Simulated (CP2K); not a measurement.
**GFN1-xTB run of C2H6ClGeN (SMILES [H]/N=[C](/Cl)[GeH2][CH3])**

What is the energy difference between two shapes of C2H6ClGeN at GFN1-xTB? 

The results are computed with CP2K 2026.2.

3 further runs of the same task are left out: 1 that didn't finish, 2 set aside as unsound or not needed.

### Step 1. Starting point

The species is C2H6ClGeN (11 atoms), meant as a singlet with charge 0. SMILES: `[H]/N=[C](/Cl)[GeH2][CH3]`. Geometry: a rough force-field guess. This is one conformer, not always the lowest.

Bond lengths: C1–Ge2 1.877 Å, Ge2–C3 1.904 Å, C3–N4 1.256 Å, C3–Cl5 1.782 Å, C1–H6 1.163 Å, C1–H7 1.119 Å, C1–H8 1.095 Å, Ge2–H9 1.517 Å, Ge2–H10 1.554 Å, N4–H11 1.116 Å. Some angles: C1–Ge2–C3 108.9°, Ge2–C3–N4 125.4°, Ge2–C3–Cl5 119.0°, N4–C3–Cl5 115.5°, C1–Ge2–H9 110.1°, C1–Ge2–H10 109.4°, C3–Ge2–H9 108.7°, C3–Ge2–H10 108.9°, Ge2–C1–H6 111.9°, Ge2–C1–H7 111.6°.

### Step 2. The energy at GFN1-xTB

gas.inp reads:

```
&GLOBAL
  PROJECT_NAME gas
  RUN_TYPE ENERGY
  PRINT_LEVEL MEDIUM
&END GLOBAL

&FORCE_EVAL
  METHOD QUICKSTEP
  &DFT
    ! Quickstep
    &QS
      METHOD XTB
      EPS_DEFAULT 1.0E-10
      &XTB
        GFN_TYPE 1
        CHECK_ATOMIC_CHARGES F
      &END XTB
    &END QS
    ! no periodic images
    &POISSON
      PERIODIC NONE
      POISSON_SOLVER ANALYTIC
    &END POISSON
    &SCF
      SCF_GUESS ATOMIC
      EPS_SCF 1.0E-07
      MAX_SCF 150
      ADDED_MOS 2
      &DIAGONALIZATION
        ALGORITHM STANDARD
      &END DIAGONALIZATION
      &MIXING
        METHOD BROYDEN_MIXING
        ALPHA 0.3
        NBUFFER 8
      &END MIXING
      &SMEAR ON
        METHOD FERMI_DIRAC
        ELECTRONIC_TEMPERATURE [K] 300
      &END SMEAR
    &END SCF
    ! extra output
    &PRINT
      &MOMENTS
        PERIODIC F
        REFERENCE COM
        MAX_MOMENT 1
      &END MOMENTS
      &MO ON
        ENERGIES T
        OCCUPATION_NUMBERS T
        NDIGITS 6
        &EACH
          QS_SCF 0
        &END EACH
        ADD_LAST NUMERIC
      &END MO
      &HIRSHFELD OFF
      &END HIRSHFELD
    &END PRINT
  &END DFT
  ! atoms, cell and kinds
  &SUBSYS
    ! vacuum box
    &CELL
      ABC 14.8 13.3 14
      PERIODIC NONE
    &END CELL
    &COORD
      C     -1.317900     0.151400    -0.830300
      Ge     0.321000    -0.677800    -0.442100
      C      1.254500     0.370100     0.844600
      N      0.861700     0.605200     2.014200
      Cl     2.866000     1.009900     0.432400
      H     -1.172100     1.227200    -1.246500
      H     -1.943000     0.278000     0.089300
      H     -1.881900    -0.384200    -1.601200
      H      1.168200    -0.773700    -1.696800
      H      0.056100    -2.088000     0.154700
      H     -0.147200     0.225000     2.302500
    &END COORD
    &TOPOLOGY
      &CENTER_COORDINATES
      &END CENTER_COORDINATES
    &END TOPOLOGY
  &END SUBSYS
&END FORCE_EVAL
```

The run is started by

```console
$ OMP_NUM_THREADS=1 cp2k.psmp gas.inp > gas.out
```

Output:

```text
CP2K| version string:                                       CP2K version 2026.2
[...]
 GLOBAL| Method name                                                        CP2K
[...]
 GLOBAL| Run type                                                         ENERGY
[...]
                             - Atoms:                                         11
[...]
                             - Spherical basis functions:                     42
[...]
 Number of electrons:                                                         30
[...]
     1 NoMix/Diag. 0.30E+00    0.0     1.59737843       -16.2655231536 -1.63E+01
[...]
    54 Broy./Diag. 0.30E+00    0.0     0.00000001       -16.5343364273 -5.99E-08
  *** SCF run converged in    54 steps ***
[...]
  Fermi energy:                                                -0.31880325137672
[...]
 TB_DIPOLE| Moment [Debye]         -1.87651351      -0.34848854      -0.80055415
 TB_DIPOLE| Derivative [a.u.]       0.00000000       0.00000000       0.00000000
[...]
 ENERGY| Total FORCE_EVAL ( QS ) energy [hartree]            -16.534336427323506
[...]
```

It took 0.3 s on 1 thread of Arm Neoverse V2, shared host.

### Step 3. The distorted shape

qs.inp reads:

```
&GLOBAL
  PROJECT_NAME qs
  RUN_TYPE ENERGY
  PRINT_LEVEL MEDIUM
&END GLOBAL

&FORCE_EVAL
  METHOD Quickstep
  &DFT
    CHARGE 0
    MULTIPLICITY 1
    &QS
      METHOD XTB
      EPS_DEFAULT 1.0E-10
      &XTB
        GFN_TYPE 1
        CHECK_ATOMIC_CHARGES F
      &END XTB
    &END QS
    &POISSON
      PERIODIC NONE
      POISSON_SOLVER ANALYTIC
    &END POISSON
    &SCF
      SCF_GUESS ATOMIC
      EPS_SCF 1.0E-07
      MAX_SCF 150
      ADDED_MOS 2
      &DIAGONALIZATION
        ALGORITHM STANDARD
      &END DIAGONALIZATION
      &MIXING
        METHOD BROYDEN_MIXING
        ALPHA 0.3
        NBUFFER 8
      &END MIXING
      &SMEAR ON
        METHOD FERMI_DIRAC
        ELECTRONIC_TEMPERATURE [K] 300
      &END SMEAR
    &END SCF
    &PRINT
      &MOMENTS
        PERIODIC F
        REFERENCE COM
        MAX_MOMENT 1
      &END MOMENTS
      &MO ON
        ENERGIES T
        OCCUPATION_NUMBERS T
        NDIGITS 6
        &EACH
          QS_SCF 0
        &END EACH
        ADD_LAST NUMERIC
      &END MO
      &HIRSHFELD OFF
      &END HIRSHFELD
    &END PRINT
  &END DFT
  &SUBSYS
    &CELL
      ABC [angstrom] 14.8 13.3 14
      PERIODIC NONE
    &END CELL
    &COORD
      C     -1.331009     0.166406    -0.817105
      Ge     0.314930    -0.627509    -0.465919
      C      1.258717     0.380318     0.824299
      N      0.842063     0.630091     1.987110
      Cl     2.841114     1.037443     0.437328
      H     -1.196540     1.220003    -1.223766
      H     -1.916630     0.289504     0.075446
      H     -1.913725    -0.370348    -1.603353
      H      1.174927    -0.788101    -1.716466
      H      0.060298    -2.095406     0.156067
      H     -0.142649     0.181986     2.283404
    &END COORD
    &TOPOLOGY
      &CENTER_COORDINATES
      &END CENTER_COORDINATES
    &END TOPOLOGY
  &END SUBSYS
&END FORCE_EVAL
```

The run is started by

```console
$ OMP_NUM_THREADS=1 cp2k.psmp qs.inp > qs.out
```

Output:

```text
CP2K| version string:                                       CP2K version 2026.2
[...]
 GLOBAL| Method name                                                        CP2K
[...]
 GLOBAL| Run type                                                         ENERGY
[...]
                             - Atoms:                                         11
[...]
                             - Spherical basis functions:                     42
[...]
 Number of electrons:                                                         30
[...]
 *** WARNING in qs_mo_occupation.F:754 :: Fermi-Dirac smearing includes ***
 *** the last MO => Add more MOs for proper smearing.                   ***
     1 NoMix/Diag. 0.30E+00    0.0     1.61829177       -16.2597946853 -1.63E+01
[...]
    77 Broy./Diag. 0.30E+00    0.0     0.00000007       -16.5314882897  3.94E-07
  *** SCF run converged in    77 steps ***
[...]
  Fermi energy:                                                -0.31901083152751
[...]
 TB_DIPOLE| Moment [Debye]         -1.73927884      -0.22546903      -0.87492735
 TB_DIPOLE| Derivative [a.u.]       0.00000000       0.00000000       0.00000000
[...]
 ENERGY| Total FORCE_EVAL ( QS ) energy [hartree]            -16.531488289716407
[...]
```

It took 0.36 s on 1 thread of Arm Neoverse V2, shared host.

### Step 4. What came out

Level: GFN1-xTB.

```
                                                  quantity          value
                                 first shape: total energy   -16.53434 Eh
    first shape: dipole moment (from atomic charges alone)         2.07 D
                                  first shape: HOMO energy      -11.49 eV
                                  first shape: LUMO energy       -7.78 eV
                                first shape: HOMO–LUMO gap        3.71 eV
                            first shape: dispersion energy  -11.11 kJ/mol
                             distorted shape: total energy   -16.53149 Eh
distorted shape: dipole moment (from atomic charges alone)         1.96 D
                              distorted shape: HOMO energy      -11.48 eV
                              distorted shape: LUMO energy       -7.78 eV
                            distorted shape: HOMO–LUMO gap        3.70 eV
                        distorted shape: dispersion energy  -11.13 kJ/mol
                    energy change with the atoms displaced       0.078 eV
```

What this shows: With the atoms displaced the energy rises by 0.08 eV (7.5 kJ/mol). The first shape isn't relaxed at this level, so the change isn't measured from a minimum. The dipole (first shape) comes from point charges on the atoms alone, without atomic dipoles, so it is partial. The dipole (distorted shape) comes from point charges on the atoms alone, without atomic dipoles, so it is partial.
